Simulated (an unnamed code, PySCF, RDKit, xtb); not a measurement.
# AlSiSO+: from the formula to a structure, part 2 of 2

Only the formula AlSiSO+ is given (charge +1). Aim: find the structure of lowest free energy at 298.15 K, then its properties.

xtb, the unnamed code and PySCF; isolated molecules.

### Step 13. Frequencies after a tight-binding relaxation (GFN2-xTB)

Contents of start.xyz:

```xyz
4
c472a
Al     0.000000     0.000000    -2.672899
O      0.000000     0.000000    -0.782432
S      0.000000     0.000000     2.675893
Si     0.000000     0.000000     0.779438
```

Launch:

```console
$ xtb start.xyz --gfn 2 --ohess tight --chrg 1
```

The log of the run, shortened:

```text
* xtb version 6.7.1
[...]
          :  # basis functions                  34          :
[...]
          :  # electrons                        18          :
[...]
          :  Hamiltonian                  GFN2-xTB          :
[...]
          :  net charge                          1          :
          :  unpaired electrons                  0          :
[...]
   *** convergence criteria satisfied after 14 iterations ***
[...]
   *** GEOMETRY OPTIMIZATION CONVERGED AFTER 8 ITERATIONS ***
[...]
   *** convergence criteria satisfied after 3 iterations ***
[...]
         ::                     SUMMARY                     ::
         :::::::::::::::::::::::::::::::::::::::::::::::::::::
         :: total energy              -9.745503889426 Eh    ::
         :: gradient norm              0.000108572617 Eh/a0 ::
         :: HOMO-LUMO gap              1.305761427237 eV    ::
         ::.................................................::
         :: SCC energy                -9.806759440940 Eh    ::
         :: -> isotropic ES            0.113100780407 Eh    ::
         :: -> anisotropic ES         -0.001519513454 Eh    ::
         :: -> anisotropic XC         -0.025345321972 Eh    ::
         :: -> dispersion             -0.003355999952 Eh    ::
         :: repulsion energy           0.061255551514 Eh    ::
         :: add. restraining           0.000000000000 Eh    ::
         :: total charge               1.000000000000 e     ::
         :::::::::::::::::::::::::::::::::::::::::::::::::::::
[...]
         9        2.0000           -0.5175308             -14.0827 (HOMO)
        10                         -0.4695450             -12.7770 (LUMO)
[...]
     #   Z          covCN         q      C6AA      α(0)
Molecule has the following symmetry elements: (Cinf) (sigma)
It seems to be the Cinfv point group
     1  13 Al       0.780     0.483   352.870    48.981
     2   8 O        1.503    -0.213    17.670     5.669
     3  16 S        0.883     0.201   131.295    19.381
     4  14 Si       1.702     0.530   178.818    28.426
[...]
          | TOTAL ENERGY               -9.745503889425 Eh   |
          | TOTAL ENTHALPY             -9.732396743537 Eh   |
          | TOTAL FREE ENERGY          -9.765654542966 Eh   |
          | GRADIENT NORM               0.000108588429 Eh/α |
[...]
```

### Step 14. Electronic excitations (TD-B3LYP/def2-SVPD)

An in-house driver calls PySCF's response routines at TD-B3LYP/def2-SVPD; it has no typed input.

The log of the run:

```text
coarse grid: 5960 points
cycle   1  E = -1004.5640849594  dE =  7.339e-01  |g| = 8.356e-01  |ddm| = 3.324e+00
cycle   2  E = -1003.9462645777  dE =  6.178e-01  |g| = 1.855e+00  |ddm| = 3.125e+00
cycle   3  E = -1004.7225142576  dE = -7.762e-01  |g| = 1.256e-01  |ddm| = 1.847e+00
cycle   4  E = -1004.7192014603  dE =  3.313e-03  |g| = 1.627e-01  |ddm| = 4.457e-01
cycle   5  E = -1004.7280606447  dE = -8.859e-03  |g| = 1.494e-02  |ddm| = 2.108e-01
cycle   6  E = -1004.7281345202  dE = -7.388e-05  |g| = 4.635e-03  |ddm| = 7.069e-02
cycle   7  E = -1004.7281407335  dE = -6.213e-06  |g| = 4.438e-04  |ddm| = 1.010e-02
final grid: 46776 points
cycle   8  E = -1004.8498340609  dE = -3.749e-06  |g| = 2.539e-03  |ddm| = 3.516e-02
cycle   9  E = -1004.8498297936  dE =  4.267e-06  |g| = 5.289e-03  |ddm| = 7.496e-03
cycle  10  E = -1004.8498353365  dE = -5.543e-06  |g| = 2.867e-04  |ddm| = 4.319e-03
cycle  11  E = -1004.8498353355  dE =  1.033e-09  |g| = 2.765e-04  |ddm| = 8.670e-04
cycle  12  E = -1004.8498353629  dE = -2.739e-08  |g| = 1.786e-05  |ddm| = 3.864e-04
cycle  13  E = -1004.8498353630  dE = -9.459e-11  |g| = 5.181e-06  |ddm| = 4.547e-05
converged SCF energy = -1004.8498353630

Static polarisability (au): isotropic 87.316, principal 60.523 60.523 140.902

Singlet excitations
state   eV       nm        f      main configurations
  1   3.4875    355.5   0.25430   H->L 0.99
  2   3.8651    320.8   0.01467   H-1->L 0.94
  3   3.8651    320.8   0.01467   H-2->L 0.94
  4   4.4902    276.1   0.00515   H->L+1 0.64, H->L+2 0.30
  5   4.4902    276.1   0.00515   H->L+2 0.64, H->L+1 0.30
  6   5.0286    246.6   0.00000   H-2->L+2 0.33, H-1->L+1 0.33, H-1->L+2 0.15
  7   5.2185    237.6   0.00000   H-2->L+1 0.47, H-1->L+2 0.47
  8   5.2185    237.6   0.00000   H-1->L+1 0.47, H-2->L+2 0.47

Triplet excitations (Tamm-Dancoff, eV): 2.8055 3.3053 3.3053
```

The roots found:

| excited state | energy (eV) | strength |
| --- | --- | --- |
| 1 | 3.487 | 0.2543 |
| 2 | 3.865 | 0.0147 |
| 3 | 3.865 | 0.0147 |
| 4 | 4.490 | 0.0052 |
| 5 | 4.490 | 0.0052 |
| 6 | 5.029 | 0.0000 |
| 7 | 5.218 | 0.0000 |
| 8 | 5.218 | 0.0000 |

### Step 15. NMR shieldings (GIAO PBE0/pcSseg-1)

An in-house driver calls PySCF's response routines at GIAO PBE0/pcSseg-1; it has no typed input.

The log of the run:

```text
coarse grid: 5960 points
cycle   1  E = -1004.4488884561  dE =  7.358e-01  |g| = 8.064e-01  |ddm| = 2.286e+00
cycle   2  E = -1004.0435341970  dE =  4.054e-01  |g| = 1.594e+00  |ddm| = 1.776e+00
cycle   3  E = -1004.5940949958  dE = -5.506e-01  |g| = 8.325e-02  |ddm| = 1.187e+00
cycle   4  E = -1004.5931800925  dE =  9.149e-04  |g| = 9.773e-02  |ddm| = 1.961e-01
cycle   5  E = -1004.5961046873  dE = -2.925e-03  |g| = 1.354e-02  |ddm| = 1.089e-01
cycle   6  E = -1004.5961463602  dE = -4.167e-05  |g| = 3.709e-03  |ddm| = 2.183e-02
cycle   7  E = -1004.5961495801  dE = -3.220e-06  |g| = 6.139e-04  |ddm| = 3.952e-03
final grid: 46776 points
cycle   8  E = -1004.6305272551  dE =  1.304e-06  |g| = 9.008e-03  |ddm| = 1.436e-02
cycle   9  E = -1004.6304903507  dE =  3.690e-05  |g| = 1.628e-02  |ddm| = 1.641e-02
cycle  10  E = -1004.6305426393  dE = -5.229e-05  |g| = 7.019e-04  |ddm| = 1.099e-02
cycle  11  E = -1004.6305427489  dE = -1.097e-07  |g| = 2.210e-04  |ddm| = 9.724e-04
cycle  12  E = -1004.6305427635  dE = -1.453e-08  |g| = 7.991e-05  |ddm| = 3.183e-04
cycle  13  E = -1004.6305427653  dE = -1.886e-09  |g| = 6.548e-06  |ddm| = 8.650e-05
cycle  14  E = -1004.6305427654  dE = -1.342e-11  |g| = 9.097e-07  |ddm| = 9.051e-06
converged SCF energy = -1004.6305427654

GIAO shielding tensors (ppm)
atom      isotropic    diamagn.    paramagn.     s11        s22        s33       span
  0 Al     661.124     787.141    -126.016    595.685    595.687    792.001    196.316
  1 O      170.718     397.266    -226.548     44.584     44.588    422.983    378.400
  2 S      791.742    1056.116    -264.374    656.905    656.920   1061.401    404.496
  3 Si     338.595     882.060    -543.465     65.380     65.381    885.024    819.645
```

Isotropic shieldings, averaged over atoms that the bond graph makes equivalent (absolute, not shifts):

| atoms | shielding (ppm) |
| --- | --- |
| Al1 | 661.1 |
| O2 | 170.7 |
| S3 | 791.7 |
| Si4 | 338.6 |

### Step 16. One electron fewer at the same geometry (PBE0/def2-TZVPD)

Contents of input.yaml:

```yaml
crystal:
  periodic: [false, false, false]
  atoms:
    - symbol: Al
      position_ang: [0.000000, 0.000000, -2.672899]
    - symbol: O
      position_ang: [0.000000, 0.000000, -0.782432]
    - symbol: S
      position_ang: [0.000000, 0.000000, 2.675893]
    - symbol: Si
      position_ang: [0.000000, 0.000000, 0.779438]
basis:
  gaussian: {orbitals: def2-TZVPD}
total_charge: 2
magnetization: {spin_polarized: true, initial_magnetization: 1}
hamiltonian: {xc: pbe0}
```

Launch:

```console
$ dft run input.yaml --threads 1 --pin off --max-ram 2610MiB --events-out events.jsonl --progress --plain --runs-dir runs
```

The log of the run:

```text
Warning: RAYON_NUM_THREADS=1 ignored (pool sized by the plan → 1); use --threads N
[... 2 set-up lines as earlier in the session ...]
  parameter a = 0.25
  parameter kappa = 0.804
  parameter beta = 0.06672455060314922
  exchange = (1 - a)*pbe_x(kappa = kappa, mu = beta*pi^2/3) + a*exact_x
  correlation = pbe_c(beta = beta)
1089 factors; their error is unknown
mean field evaluation 1: about -27289.8290 eV, gradient 8.8e1 eV
mean field evaluation 2: about -27006.1484 eV, gradient 2.0e2 eV
mean field evaluation 4: about -27193.0908 eV, gradient 8.7e1 eV
mean field evaluation 8: about -27323.9955 eV, gradient 1.4e1 eV
mean field evaluation 16: about -27326.1525 eV, gradient 3.4e-2 eV
mean field evaluation 32: about -27326.1525 eV, gradient 9.3e-6 eV
mean field -27326.15249319 eV, -1004.2175817932 hartree, gradient 9.3e-6 eV, S^2 0.751229; 4 other end points of the search recorded, 0 dependent functions left out
reference -27326.15253269 eV, -1004.2175832450 hartree; 25, 24 occupied and 147, 148 virtual orbitals, 1089 factors
Total energy: -27326.15253269 eV, -1004.2175832450 hartree
```

Wall time 99 s (1 thread of AMD EPYC (Zen 3), shared host); peak memory 0.67 GiB.

Difference from the parent: 14.36 eV.

### Step 17. One electron more at the same geometry (PBE0/def2-TZVPD)

Contents of input.yaml:

```yaml
basis:
  gaussian:
    orbitals: def2-TZVPD
crystal:
  periodic: [false, false, false]
  atoms:
    - {symbol: Al, position_ang: [0.000000, 0.000000, -2.672899]}
    - {symbol: O, position_ang: [0.000000, 0.000000, -0.782432]}
    - {symbol: S, position_ang: [0.000000, 0.000000, 2.675893]}
    - {symbol: Si, position_ang: [0.000000, 0.000000, 0.779438]}
magnetization:
  spin_polarized: true
  initial_magnetization: 1
hamiltonian:
  xc: {name: PBE0}
scf:
  lower_state_search: off
```

Launch:

```console
$ dft run input.yaml --threads 1 --pin off --max-ram 2610MiB --events-out events.jsonl --progress --plain --runs-dir runs
```

The log of the run, shortened:

```text
Warning: RAYON_NUM_THREADS=1 ignored (pool sized by the plan → 1); use --threads N
[... 2 set-up lines as earlier in the session ...]
[...]
1089 factors; their error is unknown
[...]
mean field -27346.79731891 eV, -1004.9762651449 hartree, gradient 5.8e-6 eV, S^2 0.763108; 0 other end points of the search recorded, 0 dependent functions left out
reference -27346.79735624 eV, -1004.9762665167 hartree; 26, 25 occupied and 146, 147 virtual orbitals, 1089 factors
Total energy: -27346.79735624 eV, -1004.9762665167 hartree
Checks for a lower state left out: stability, starts, cluster_reference, orbital_swaps, neighbouring_geometries, increment
```

Wall time 17 s (1 thread of AMD EPYC (Zen 3), shared host); peak memory 0.42 GiB.

Parent less the species with the added electron: 6.28 eV.

### Step 18. The triplet at the same geometry (PBE0/def2-TZVPD)

Contents of input.yaml:

```yaml
crystal:
  periodic: [false, false, false]
  atoms:
    - {symbol: Al, position_ang: [0.000000, 0.000000, -2.672899]}
    - {symbol: O, position_ang: [0.000000, 0.000000, -0.782432]}
    - {symbol: S, position_ang: [0.000000, 0.000000, 2.675893]}
    - {symbol: Si, position_ang: [0.000000, 0.000000, 0.779438]}
basis:
  gaussian:
    orbitals: def2-TZVPD
total_charge: 1
magnetization:
  spin_polarized: true
  initial_magnetization: 2
hamiltonian:
  xc: pbe0
```

Launch:

```console
$ dft run input.yaml --threads 1 --pin off --max-ram 2610MiB --events-out events.jsonl --progress --plain --runs-dir runs
```

The log of the run, shortened:

```text
Warning: RAYON_NUM_THREADS=1 ignored (pool sized by the plan → 1); use --threads N
[... 2 set-up lines as earlier in the session ...]
[...]
1089 factors; their error is unknown
[...]
mean field -27337.33301306 eV, -1004.6284583200 hartree, gradient 3.2e-5 eV, S^2 2.011642; 15 other end points of the search recorded, 0 dependent functions left out
reference -27337.33305081 eV, -1004.6284597074 hartree; 26, 24 occupied and 146, 148 virtual orbitals, 1089 factors
Total energy: -27337.33305081 eV, -1004.6284597074 hartree
```

It took 4.7 min on 1 thread of AMD EPYC (Zen 3), shared host; peak memory 0.64 GiB.

It lies 3.18 eV above the singlet.

### Step 19. Stability of the closed-shell solution (PBE0/def2-SVP)

Contents of run.py:

```python
from pyscf import gto, dft

mol = gto.M(
    atom='Al 0.000000 0.000000 -2.672899; O 0.000000 0.000000 -0.782432; S 0.000000 0.000000 2.675893; Si 0.000000 0.000000 0.779438',
    charge=1,
    verbose=3,
    basis='def2-svp',
    max_memory=1860,
)

calc0 = dft.RKS(mol)
calc0.xc = 'pbe0'
calc0 = calc0.density_fit(auxbasis='def2-universal-jkfit')
calc0.max_cycle = 100
calc0.grids.level = 3
calc0.kernel()
if not calc0.converged:
    calc0 = calc0.newton().run(calc0.mo_coeff, calc0.mo_occ)

e_tot = calc0.e_tot
print('Final energy', e_tot)
mo_i, mo_e, stable_i, stable_e = calc0.stability(internal=True, external=True, return_status=True)
print('stable: internal', stable_i, 'external', stable_e)
```

Launch:

```console
$ OMP_NUM_THREADS=1 python run.py
```

The log of the run:

```text
converged SCF energy = -1004.32409826879
Final energy -1004.3240982687853
<class 'pyscf.df.df_jk.DFRKS'> wavefunction is stable in the internal stability analysis
<class 'pyscf.df.df_jk.DFRKS'> wavefunction is stable in the real -> complex stability analysis
<class 'pyscf.df.df_jk.DFRKS'> wavefunction is stable in the RHF/RKS -> UHF/UKS stability analysis
stable: internal True external True
```

### Step 20. What came out

This closing draws on all 2 parts.

```
                                                       quantity                                                                     value
                                         lowest structure found                                            [Al][O][Si]#[S+], singlet, C∞v
                                                  next finalist                     [O]1[Al][S][Si]1 ‡, singlet, 1.0 kcal/mol higher in G
                      share at equilibrium, among the finalists                                                                    83.9 %
                                                         funnel  17 starts, 13 minima at GFN2-xTB, 10 screening runs, 5 relaxed, 3 ranked
harmonic wavenumbers, lowest and highest (PBE0-D3(BJ)/def2-SVP)                                                          69 and 1201 cm⁻¹
                            rotational constants, same geometry                                                              0.03796 cm⁻¹
                                  HOMO energy (PBE0/def2-TZVPD)                                                                 -12.22 eV
                                  LUMO energy (PBE0/def2-TZVPD)                                                                  -8.06 eV
                                HOMO–LUMO gap (PBE0/def2-TZVPD)                                                                   4.16 eV
                         lowest excitation (TD-B3LYP/def2-SVPD)                                                       3.49 eV (f = 0.254)
            lowest triplet excitation, same level, Tamm-Dancoff                                                                   2.81 eV
                                     vertical ionisation energy                                                                  14.36 eV
                 vertical recombination energy (electron added)                                                                   6.28 eV
                                  vertical triplet less singlet                                                                  +3.18 eV
```

In words: `[Al][O][Si]#[S+]` comes out lowest. Its margin of 1.0 kcal/mol is inside the likely error of CCSD(T)/def2-TZVPP with harmonic terms (about 2 kcal/mol), so the order of the first two is not settled. r2SCAN-D4/def2-SVP, PBE0-D3(BJ)/def2-SVP, HF/def2-TZVPP and MP2/def2-TZVPP already put its bonding pattern lowest among the structures in one piece. A large T1 diagnostic among the finalists warns that one reference determinant may not suffice. It concerns: the finalist [O]1[Al][S][Si]1 ‡ (singlet). One minimum inside the window was never screened. The search is not exhaustive (a finite list of starts, one conformer a finalist), so a lower isomer can't be ruled out.

‡ marks the bonded skeleton alone, with all bonds drawn single: no Lewis structure was assigned that passes a check against the bond lengths.
